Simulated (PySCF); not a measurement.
# RuSBr: structure of the doublet

Where does doublet RuSBr go from a bent start, is the end point a minimum, and what are its modes, charges and moments?

Method: PBE, basis Ru def2-SVP with ECP28, S def2-SVP, Br def2-SVP, scalar-relativistic core potentials, no spin–orbit coupling, density fitting; program: PySCF 2.14.0.

## (1) The system as given

3 atoms, charge 0, spin multiplicity 2.

Bond lengths: Ru1–S2 2.080 Å, Ru1–Br3 2.390 Å. Angles: S2–Ru1–Br3 110.0°.

```xyz
3
charge 0 multiplicity 2
Ru   -0.4701    0.0000   -0.6876
S    -2.1739    0.0000    0.5054
Br    1.4877    0.0000    0.6832
```

## (2) Relaxation: bent start, doublet

One driver script runs all steps and calls PySCF; scf.py shows how it sets up the SCF of each step. The optimiser is the driver's own. Before each start the driver seeks the lowest SCF state from one or more starting densities and follows internal instabilities, so scf.py alone need not reach the same state.

The program finds Cs symmetry in the start, which this walk keeps.

Input file scf.py:

```python
from pyscf import gto, scf, dft
mol = gto.M(atom='''
Ru    -0.470088     0.000000    -0.687629
S     -2.173888     0.000000     0.505371
Br     1.487712     0.000000     0.683171''',
    basis={'Ru': 'def2-SVP', 'S': 'def2-SVP', 'Br': 'def2-SVP'},
    ecp={'Ru': 'def2-SVP'},
    charge=0, spin=1)
mf = dft.UKS(mol, xc='PBE')
mf.grids.atom_grid = (50, 194)
aux = {'Ru': 'def2-universal-JKFIT', 'S': 'def2-universal-JKFIT', 'Br': 'def2-universal-JKFIT'}
mf = mf.density_fit(auxbasis=aux)
mf.kernel()
```

Energy and gradient, step by step:

```
step   energy (Eh)  change (kJ/mol)  largest symmetric gradient (Eh/bohr)
   0  -3066.281594             0.00                               0.02031
   1  -3066.283094            -3.94                               0.00707
   2  -3066.283454            -4.88                               0.00208
   3  -3066.283520            -5.06                               0.00186
   4  -3066.283581            -5.22                               0.00069
   5  -3066.283584            -5.23                               0.00011
```

The walk ran for 8.9 s (4 threads, shared host).

Positions (Å) and forces (eV/Å) along the way:

```
step 0
Ru  -0.470   0.000  -0.688   0.006   0.000   1.044
S   -2.174   0.000   0.505   0.502   0.000  -0.529
Br   1.488   0.000   0.683  -0.509   0.000  -0.515
step 1
Ru  -0.466   0.000  -0.650   0.172   0.000   0.363
S   -2.176   0.000   0.487   0.009   0.000  -0.131
Br   1.485   0.000   0.664  -0.181   0.000  -0.233
step 3
Ru  -0.457   0.000  -0.606  -0.043   0.000  -0.019
S   -2.203   0.000   0.465  -0.052   0.000  -0.008
Br   1.503   0.000   0.642   0.096   0.000   0.027
step 5
Ru  -0.459   0.000  -0.587  -0.005   0.000   0.001
S   -2.225   0.000   0.454   0.003   0.000  -0.005
Br   1.527   0.000   0.634   0.001   0.000   0.004
```

It settles in Cs symmetry, 5.2 kJ/mol below the start, after 5 steps: Ru–Br 2.332 Å, Ru–S 2.050 Å; Br–Ru–S 117.9°.

## (3) Vibrations and properties at this point

The point is checked on the finer grid, and tightened if its gradient asks for it. The Hessian and the dipole derivatives come from central differences of analytic gradients, with steps of 0.01 bohr.

Changes to scf.py since step 2:

```diff
@@ -3,3 +3,3 @@
-Ru    -0.470088     0.000000    -0.687629
-S     -2.173888     0.000000     0.505371
-Br     1.487712     0.000000     0.683171''',
+Ru    -0.471367     0.000000    -0.609632
+S     -2.236619     0.000000     0.431422
+Br     1.514379     0.000000     0.612339''',
@@ -10 +10 @@
-mf.grids.atom_grid = (50, 194)
+mf.grids.atom_grid = (75, 302)
```

This SCF starts from the last density.

SCF at the final geometry:

```text
init E= -3066.28373354497
[... the frontier-level lines of each cycle are left out ...]
cycle= 1 E= -3066.28373312068  delta_E= 4.24e-07  |g|= 0.000883  |ddm|= 0.00109
cycle= 2 E= -3066.28370038341  delta_E= 3.27e-05  |g|= 0.00782  |ddm|= 0.00939
cycle= 3 E= -3066.28373353585  delta_E= -3.32e-05  |g|= 0.000134  |ddm|= 0.00833
cycle= 4 E= -3066.28373355071  delta_E= -1.49e-08  |g|= 4.83e-06  |ddm|= 0.000236
cycle= 5 E= -3066.28373355072  delta_E= -5.91e-12  |g|= 2.52e-06  |ddm|= 1.02e-05
Extra cycle  E= -3066.28373355049  delta_E= 2.32e-10  |g|= 2.12e-05  |ddm|= 2.5e-05
converged SCF energy = -3066.28373355049  <S^2> = 1.4356686  2S+1 = 2.596666
```

The whole step took 28 s.

Geometry: Cs; Ru–Br 2.332 Å, Ru–S 2.049 Å; Br–Ru–S 117.9°.

Modes, for the most abundant isotopes:

| symmetry | ω (cm⁻¹) | IR (km/mol) | μ (u) | type |
| --- | --- | --- | --- | --- |
| a' | 84 | 0.9 | 45.31 | bend |
| a' | 284 | 17.3 | 83.50 | stretch |
| a' | 533 | 38.9 | 38.55 | stretch |

Every mode is real; the point is a minimum.

Properties at this point:

```yaml
Dipole_moment: 1.27 D
Highest_occupied_level: -5.23 eV
Lowest_empty_level: -4.86 eV
Rotational_constants: 0.2973, 0.04433, 0.03858 cm⁻¹
Zero-point_energy: 5.4 kJ/mol
Principal_polarisabilities: 49.7, 64.6, 108.1 bohr³
Atomisation_energy_without_zero-point_energy: 743 kJ/mol
Principal_traceless_quadrupole_moments_about_the_centre_of_mass: -3.48, 0.83, 2.65 D Å
Entropy_at_298.15_K_and_1_bar_electronic_part_spin_only: 321.3 J/(mol K)
Heat_capacity_Cp_at_298.15_K: 53.5 J/(mol K)
Enthalpy_at_298.15_K_above_0_K: 13.61 kJ/mol
Rotational_symmetry_number: 1
Spin_squared_⟨S²⟩: 1.436
```

Populations by atom (charges in e):

| atom | Mulliken | Löwdin | polar tensor | spin (Mulliken) | Mayer order to Ru1 |
| --- | --- | --- | --- | --- | --- |
| Ru1 | 0.08 | -0.65 | 0.76 | 0.73 | – |
| S2 | 0.01 | 0.41 | -0.38 | 0.34 | 2.46 |
| Br3 | -0.09 | 0.24 | -0.38 | -0.07 | 1.31 |

Outer orbital energies (eV). α occupied: -9.46, -8.60, -8.47, -7.84, -7.53, -5.74, -5.69, -5.45; empty: -4.86, -4.41, -2.11, -0.06. β occupied: -9.59, -9.28, -8.40, -8.29, -7.79, -7.33, -5.41, -5.23; empty: -4.82, -4.60, -4.22, -1.59.

Mulliken populations on Ru1 (outside its core potential): s 2.57, p 6.38, d 6.96, f 0.01.

## (4) Outcome

| quantity | value |
| --- | --- |
| minimum | doublet, Cs |
| geometry | Ru–Br 2.332 Å, Ru–S 2.049 Å; Br–Ru–S 117.9° |
| wavenumbers (cm⁻¹) | 84 (a'), 284 (a'), 533 (a') |
| dipole moment | 1.27 D |
| highest occupied, lowest empty level (either spin) | -5.23, -4.86 eV |
| polar-tensor charge of Ru1 | +0.76 e |
| zero-point energy | 5.4 kJ/mol |
| entropy at 298.15 K | 321.3 J/(mol K) |
| atomisation energy (no zero-point energy) | 743 kJ/mol |
| ⟨S²⟩ | 1.436 |

**Reading.** The bent start keeps its Cs symmetry and ends in a minimum. The determinant is spin-contaminated (⟨S²⟩ = 1.44 against 0.75), so it is no pure spin state. The strongest infrared band lies at 533 cm⁻¹ (a', stretch). Most of the spin sits on Ru1 (Mulliken spin 0.73, against 1 for the whole molecule). Only this shape and spin were tried, so other structures or states may lie lower. The determinant is spin-contaminated (⟨S²⟩ = 1.44, pure value 0.75). Take wavenumbers under 90 cm⁻¹ as rough. Open d and f shells are described by one determinant, and the ground state may have another occupation or spin.

The search up to here took 53 s.
